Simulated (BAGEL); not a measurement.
# HF/6-31G(d) (density fitting with qzvpp-jkfit, spherical functions) run of C2H4OS (SMILES CSC=O)

What is the electronic atomisation energy of C2H4OS at HF/6-31G* (density fitting with qzvpp-jkfit, spherical functions)? 

The results are computed with BAGEL 1.2.2.

12 further runs of the same task are left out: 12 set aside as unsound or not needed.

### Step 1. The system as given

C2H4OS has 8 atoms, charge 0, and is taken as a singlet. As SMILES, `CSC=O`. The coordinates come from a PBE0-D4/def2-TZVP relaxation. This is one conformer, not always the lowest.

Bond lengths: C1–S2 1.795 Å, S2–C3 1.751 Å, C3–O4 1.199 Å, C1–H5 1.089 Å, C1–H6 1.089 Å, C1–H7 1.089 Å, C3–H8 1.106 Å. Angles: C1–S2–C3 99.5°, S2–C3–O4 125.6°, S2–C1–H5 110.1°, S2–C1–H6 106.9°, S2–C1–H7 110.1°, S2–C3–H8 111.0°, O4–C3–H8 123.4°, H5–C1–H6 110.1°, H5–C1–H7 109.5°, H6–C1–H7 110.1°.

### Step 2. A single-point energy at HF/6-31G(d) (density fitting with qzvpp-jkfit, spherical functions)

File job.json:

```json
{ "bagel": [

{
  "title": "molecule",
  "basis": "6-31gs.json",
  "df_basis": "qzvpp-jkfit",
  "angstrom": "true",
  "geometry": [
    { "atom": "C", "xyz": [   -0.497300,    1.057300,   -0.170400 ] },
    { "atom": "S", "xyz": [    0.479900,    0.191500,    1.061400 ] },
    { "atom": "C", "xyz": [    0.676200,   -1.345900,    0.247000 ] },
    { "atom": "O", "xyz": [    0.234900,   -1.626200,   -0.832400 ] },
    { "atom": "H", "xyz": [    0.055000,    1.125100,   -1.106300 ] },
    { "atom": "H", "xyz": [   -0.690600,    2.054400,    0.222800 ] },
    { "atom": "H", "xyz": [   -1.436700,    0.533500,   -0.339100 ] },
    { "atom": "H", "xyz": [    1.270900,   -2.046900,    0.861300 ] }
  ]
},
{
  "title": "hf"
},
{
  "title": "print",
  "file": "orbitals.molden",
  "orbitals": "true"
}

]}
```

The basis set 6-31G* is read from a file made from the Basis Set Exchange's data (not shown).

The run is started by

```
$ BAGEL_NUM_THREADS=1 BAGEL job.json > job.out
```

What it wrote:

```text
* using 1 threads per process

  ===============================================================
  ===============================================================

  *** Geometry ***

  { "atom" : "C", "xyz" : [     -0.939761,      1.998007,     -0.322009 ] },
  { "atom" : "S", "xyz" : [      0.906880,      0.361883,      2.005755 ] },
  { "atom" : "C", "xyz" : [      1.277833,     -2.543382,      0.466762 ] },
  { "atom" : "O", "xyz" : [      0.443897,     -3.073073,     -1.573008 ] },
  { "atom" : "H", "xyz" : [      0.103935,      2.126131,     -2.090604 ] },
  { "atom" : "H", "xyz" : [     -1.305045,      3.882253,      0.421031 ] },
  { "atom" : "H", "xyz" : [     -2.714970,      1.008169,     -0.640806 ] },
  { "atom" : "H", "xyz" : [      2.401653,     -3.868080,      1.627621 ] },

  Number of auxiliary basis functions:      427

  Since a DF basis is specified, we compute 2- and 3-index integrals:
    o Being stored without compression. Storage requirement is 0.016 GB

  Number of basis functions:       68
  Number of electrons      :       40

    * METHOD: MOLECULE                             0.24

  *** RHF ***

  === Nuclear Repulsion ===
   157.3496636510

      * DIIS with orbital gradients will be used.

  === RHF iteration (6-31gs.json) ===
      0       -550.21457899          0.02287132           0.05
      1       -550.29630672          0.01981651           0.04
      2       -550.42218252          0.00214971           0.04
      3       -550.42558658          0.00066233           0.04
      4       -550.42598750          0.00029978           0.04
      5       -550.42614435          0.00011125           0.04
      6       -550.42616178          0.00002837           0.04
      7       -550.42616247          0.00000806           0.04
      8       -550.42616252          0.00000372           0.04
      9       -550.42616253          0.00000125           0.04
     10       -550.42616253          0.00000049           0.04
     11       -550.42616253          0.00000016           0.04
     12       -550.42616253          0.00000008           0.04
     13       -550.42616253          0.00000003           0.04
     14       -550.42616253          0.00000001           0.05
     15       -550.42616253          0.00000000           0.04
    * SCF iteration converged.

    * Permanent dipole moment:
           (   -0.031307,    -0.460888,    -0.420148) a.u.

    * METHOD: HF                                   0.85

    * METHOD: PRINT                                0.01

  ===============================================================
```

Wall time 1.4 s (1 thread of Intel Xeon Platinum 8259CL at 2.50GHz (Skylake/Cascade Lake), shared host); peak memory 0.089 GiB.

### Step 3. The C atom

File input.json:

```json
{ "bagel" : [

{
  "title" : "molecule",
  "basis" : "6-31gs.json",
  "df_basis" : "qzvpp-jkfit",
  "angstrom" : true,
  "geometry" : [
    { "atom" : "C", "xyz" : [    0.000000,    0.000000,    0.000000 ] }
  ]
},
{
  "title" : "uhf",
  "nopen" : 2
},
{
  "title" : "print",
  "file" : "orbitals.molden",
  "orbitals" : true
}

]}
```

The basis set 6-31G* is read from a file made from the Basis Set Exchange's data (not shown).

The run is started by

```
$ BAGEL_NUM_THREADS=1 BAGEL input.json > input.out
```

What it wrote:

```text
* using 1 threads per process

  ===============================================================
  ===============================================================

  *** Geometry ***

  { "atom" : "C", "xyz" : [      0.000000,      0.000000,      0.000000 ] },

  Number of auxiliary basis functions:       75

  Since a DF basis is specified, we compute 2- and 3-index integrals:
    o Being stored without compression. Storage requirement is 0.000 GB

  Number of basis functions:       14
  Number of electrons      :        6

    * METHOD: MOLECULE                             0.01

  *** Open-shell HF ***

  === Nuclear Repulsion ===
     0.0000000000

      * DIIS with orbital gradients will be used.

  === UHF iteration (6-31gs.json) ===
      0        -37.66117580          0.01874557           0.00
      1        -37.67797810          0.00625814           0.00
      2        -37.68011489          0.00248107           0.00
      3        -37.68056677          0.00007728           0.00
      4        -37.68057114          0.00001903           0.00
      5        -37.68057148          0.00000256           0.00
      6        -37.68057148          0.00000067           0.00
      7        -37.68057148          0.00000000           0.00
    * SCF iteration converged.

    * S^2 (UHF) is 2.0047

    * Permanent dipole moment:
           (    0.000000,     0.000000,    -0.000000) a.u.

    * METHOD: UHF                                  0.02

    * METHOD: PRINT                                0.00

  ===============================================================
```

Wall time 0.26 s (1 thread of Intel Xeon Platinum 8259CL at 2.50GHz (Skylake/Cascade Lake), shared host).

### Step 4. The H atom, same level

File input.json:

```json
{ "bagel" : [

{
  "title" : "molecule",
  "basis" : "6-31gs.json",
  "df_basis" : "qzvpp-jkfit",
  "angstrom" : "true",
  "geometry" : [
    { "atom" : "H", "xyz" : [    0.000000,    0.000000,    0.000000 ] }
  ]
},
{ "title" : "uhf", "nopen" : 1 },
{ "title" : "print", "file" : "orbitals.molden", "orbitals" : "true" }

]}
```

The basis set 6-31G* is read from a file made from the Basis Set Exchange's data (not shown).

Run the same way, it converges to -0.49823 Eh (log not shown).

### Step 5. The O atom at the same level

File input.json:

```json
{ "bagel" : [

{
  "title" : "molecule",
  "basis" : "6-31gs.json",
  "df_basis" : "qzvpp-jkfit",
  "angstrom" : "true",
  "geometry" : [
    { "atom" : "O", "xyz" : [    0.000000,    0.000000,    0.000000 ] }
  ]
},
{ "title" : "uhf", "nopen" : 2 },
{ "title" : "print", "file" : "orbitals.molden", "orbitals" : "true" }

]}
```

The basis set 6-31G* is read from a file made from the Basis Set Exchange's data (not shown).

Run the same way, it converges to -74.78316 Eh (log not shown).

### Step 6. The S atom, same level

File input.json:

```json
{ "bagel" : [

{
  "title" : "molecule",
  "basis" : "6-31gs.json",
  "df_basis" : "qzvpp-jkfit",
  "angstrom" : "true",
  "geometry" : [
    { "atom" : "S", "xyz" : [       0.000000,       0.000000,       0.000000 ] }
  ]
},

{
  "title" : "uhf",
  "nopen" : 2
},

{
  "title" : "print",
  "file" : "orbitals.molden",
  "orbitals" : "true"
}

]}
```

The basis set 6-31G* is read from a file made from the Basis Set Exchange's data (not shown).

Run the same way, it converges to -397.47465 Eh (log not shown).

### Step 7. Outcome

At HF/6-31G* (density fitting with qzvpp-jkfit, spherical functions):

| quantity | value |
| --- | --- |
| molecule: total energy | -550.42616 Eh |
| molecule: dipole moment | 1.59 D |
| molecule: HOMO energy | -10.22 eV |
| molecule: LUMO energy | 3.92 eV |
| molecule: HOMO–LUMO gap | 14.14 eV |
| C atom: total energy | -37.68057 Eh |
| C atom: dipole moment | 0.00 D |
| C atom: ⟨S²⟩ | 2.005 |
| H atom: total energy | -0.49823 Eh |
| H atom: dipole moment | 0.00 D |
| H atom: ⟨S²⟩ | 0.750 |
| O atom: total energy | -74.78316 Eh |
| O atom: dipole moment | 0.00 D |
| O atom: ⟨S²⟩ | 2.006 |
| S atom: total energy | -397.47465 Eh |
| S atom: dipole moment | 0.00 D |
| S atom: ⟨S²⟩ | 2.006 |
| electronic atomisation energy | 22.157 eV |

Taking the molecule apart into free atoms costs 22.16 eV (511 kcal/mol), before zero-point energy and without spin-orbit coupling. Hartree–Fock lacks the correlation of the bonding pairs, which as a rule makes this value much too low; in minimal bases other errors can mask that.
